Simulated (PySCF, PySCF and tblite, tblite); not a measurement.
# C₉H₁₆F+: conformers and averaged spectra, part 3 of 3

PySCF and tblite. Atoms count from 0.

## (10) Single-point energy, conformer 2: BLYP/6-31G*

What the job is given:

```
{"job": {"xc": "BLYP", "basis": "6-31G*", "kind": "sp"}, "charge": 1, "multiplicity": 1}
C      3.418601     0.665516     0.735751
C      1.985312     0.438009     0.650621
C      1.399810    -0.234347    -0.390399
C      0.050384    -0.496644    -0.645359
C     -0.230935    -1.428985    -1.759635
F      0.882547    -1.974582    -2.312058
C     -1.125248     0.078160     0.071939
C     -2.467045    -0.255448    -0.587875
C     -1.144332    -0.534739     1.495510
C     -1.023206     1.615190     0.154663
H      3.614867     1.727011     0.913047
H      3.814272     0.171425     1.629365
H      3.961972     0.323173    -0.140704
H      1.401715     0.796665     1.488296
H      2.089204    -0.645996    -1.121380
H     -0.864250    -2.261815    -1.419119
H     -0.776152    -0.915930    -2.567301
H     -2.671267    -1.322944    -0.596325
H     -2.521186     0.120758    -1.606562
H     -3.264294     0.220568    -0.023049
H     -0.275179    -0.261849     2.082548
H     -1.197235    -1.619203     1.442809
H     -2.032064    -0.174563     2.008292
H     -0.125801     1.954320     0.657905
H     -1.037958     2.042486    -0.844947
H     -1.883578     1.996376     0.697239
```

The program printed:

```text
coarse grid: 20784 points
cycle   1  E = -451.8143290445  dE =  1.014e+00  |g| = 8.428e-01  |ddm| = 4.548e+00
cycle   2  E = -451.4082709239  dE =  4.061e-01  |g| = 1.603e+00  |ddm| = 2.411e+00
cycle   3  E = -451.9558227400  dE = -5.476e-01  |g| = 3.124e-01  |ddm| = 1.771e+00
cycle   4  E = -451.9762898677  dE = -2.047e-02  |g| = 1.193e-01  |ddm| = 4.053e-01
cycle   5  E = -451.9781449021  dE = -1.855e-03  |g| = 9.148e-02  |ddm| = 2.208e-01
cycle   6  E = -451.9807781373  dE = -2.633e-03  |g| = 9.834e-03  |ddm| = 1.008e-01
cycle   7  E = -451.9807974012  dE = -1.926e-05  |g| = 4.709e-03  |ddm| = 1.555e-02
cycle   8  E = -451.9808024797  dE = -5.078e-06  |g| = 6.592e-04  |ddm| = 5.554e-03
final grid: 198432 points
cycle   9  E = -451.8941783429  dE = -7.505e-05  |g| = 1.502e-02  |ddm| = 5.705e-02
cycle  10  E = -451.8941012166  dE =  7.713e-05  |g| = 2.324e-02  |ddm| = 3.599e-02
cycle  11  E = -451.8942343644  dE = -1.331e-04  |g| = 3.405e-03  |ddm| = 2.516e-02
cycle  12  E = -451.8942365357  dE = -2.171e-06  |g| = 9.938e-04  |ddm| = 4.426e-03
cycle  13  E = -451.8942366888  dE = -1.531e-07  |g| = 6.683e-04  |ddm| = 1.592e-03
cycle  14  E = -451.8942368267  dE = -1.378e-07  |g| = 6.417e-05  |ddm| = 7.278e-04
cycle  15  E = -451.8942368275  dE = -8.704e-10  |g| = 2.648e-05  |ddm| = 8.003e-05
converged SCF energy = -451.8942368275
```

Wall time 32 s (1 thread of Arm Neoverse V2, shared host).

This run: HOMO -11.56 eV, LUMO -8.63 eV.

## (11) Averages: properties at KT3/6-31G*

What the job is given:

```
{"job": {"study": "conf", "smiles": "C/C=C/[C+](CF)C(C)(C)C", "search": {"seed": 9410, "n_embed": 150, "ff_keep": 22, "window": 3.0, "nmax": 10, "temps": [200, 250, 298.15, 350, 400], "t_ref": 298.15, "order": 0.002}, "level": {"nmr": {"xc": "KT3", "basis": "6-31G*", "grid": 3}, "sp": {"xc": "BLYP", "basis": "6-31G*"}, "change": "KT3/6-31G*; energies BLYP/6-31G*; grid level 3", "top": 4}, "kind": "conf"}, "charge": 1, "multiplicity": 1}
C      3.589675    -0.371980     0.921939
C      2.423501     0.403475     0.536721
C      1.197632    -0.160686     0.279834
C      0.026185     0.486427    -0.112505
C     -0.022146     1.891737    -0.569704
F      1.186311     2.487721    -0.751299
C     -1.260327    -0.270288    -0.156009
C     -2.505054     0.621859    -0.141051
C     -1.210947    -1.028175    -1.512211
C     -1.374863    -1.300656     0.978527
H      3.947562    -0.039221     1.901175
H      3.417333    -1.444866     0.934838
H      4.416700    -0.129584     0.246884
H      2.562806     1.475589     0.501851
H      1.124632    -1.229578     0.437025
H     -0.554814     1.967425    -1.527936
H     -0.575174     2.499967     0.164103
H     -2.563676     1.281452    -1.001630
H     -2.541129     1.220529     0.766066
H     -3.391700    -0.006065    -0.157578
H     -0.349675    -1.687290    -1.572640
H     -1.183767    -0.337087    -2.350180
H     -2.112728    -1.629996    -1.588945
H     -2.379163    -1.714171     0.980131
H     -0.687263    -2.132716     0.862600
H     -1.200955    -0.831206     1.943271
```

The program printed:

```text
conformer  sym    E(xTB)   E(DFT)   G(298.15 K)  weight  dipole/D
    1     C1      0.000    0.000    0.000   0.9888    2.049
    2     C1      2.679    3.004    2.654   0.0112    2.625

mean shielding (ppm) by class
class atoms           200 K      250 K   298.15 K      350 K      400 K
  0 C  0            161.281    161.283    161.287    161.294    161.302
  1 C  1              9.254      9.271      9.305      9.361      9.432
  2 C  2             70.606     70.613     70.627      70.65     70.678
  3 C  3            -29.722    -29.745    -29.789    -29.863    -29.955
  4 C  4            106.456    106.463    106.476    106.498    106.525
  5 F  5            385.505    385.491    385.464    385.419    385.363
  6 C  6            141.552     141.55    141.545    141.536    141.525
  7 C  7,8,9        162.541    162.523    162.487    162.427    162.352
  8 H  10,11,12      29.375     29.374     29.374     29.374     29.373
  9 H  13            22.607     22.608     22.611     22.614     22.619
 10 H  14            24.936     24.935     24.933      24.93     24.927
 11 H  15,16         25.937     25.938      25.94     25.942     25.946
 12 H  17,18,19       30.81     30.809     30.809     30.807     30.806
```

Wall time 2.8 min (1 thread of Arm Neoverse V2, shared host). This counts the runs that the step sums up.

Against the first level, at 298 K (shifts, ppm; largest changes first):

| atoms | PBE0/6-31G* | KT3/6-31G* | change |
| --- | --- | --- | --- |
| C3 | 244.2 | 222.8 | -21.3 |
| C1 | 204.8 | 183.7 | -21.1 |
| C2 | 131.3 | 122.4 | -8.9 |
| F5 | -217.1 | -225.7 | -8.6 |
| C4 | 88.6 | 86.6 | -2.0 |
| C6 | 49.8 | 51.5 | +1.7 |
| C0 | 32.5 | 31.7 | -0.8 |
| H13 | 10.46 | 9.95 | -0.51 |
| C7, C8, C9 | 30.1 | 30.5 | +0.5 |
| H14 | 7.93 | 7.63 | -0.30 |

Weights: from PBE0/6-31G* energies 1: 99 %, 2: 1 %; from BLYP/6-31G* energies 1: 99 %, 2: 1 % (with a dispersion term where the level has one and the same thermal terms, so they don't follow from the SCF energies alone). Times: 71 s and 2.8 min.

## (12) Summary of results

This closing draws on all 3 parts.

```
                         quantity                                                value
                       conformers  2; the first in weight is no. 1 (C1), 99 % at 298 K
averaged ¹³C shifts (PBE0/6-31G*)      244.2, 204.8, 131.3, 88.6, 49.8, 32.5, 30.1 ppm
 averaged ¹H shifts (PBE0/6-31G*)                    10.46, 7.93, 6.59, 3.24, 1.70 ppm
averaged ¹⁹F shifts (PBE0/6-31G*)                                           -217.1 ppm
```

In words: Conformer 1 leads with 99 % at 298 K, and its share goes from 100 % at 200 K to 98 % at 400 K. Between PBE0/6-31G* and KT3/6-31G*, C3 changes most, by 21.3 ppm; the energies behind both averages, dispersion terms included where typed, rank the same conformer first.
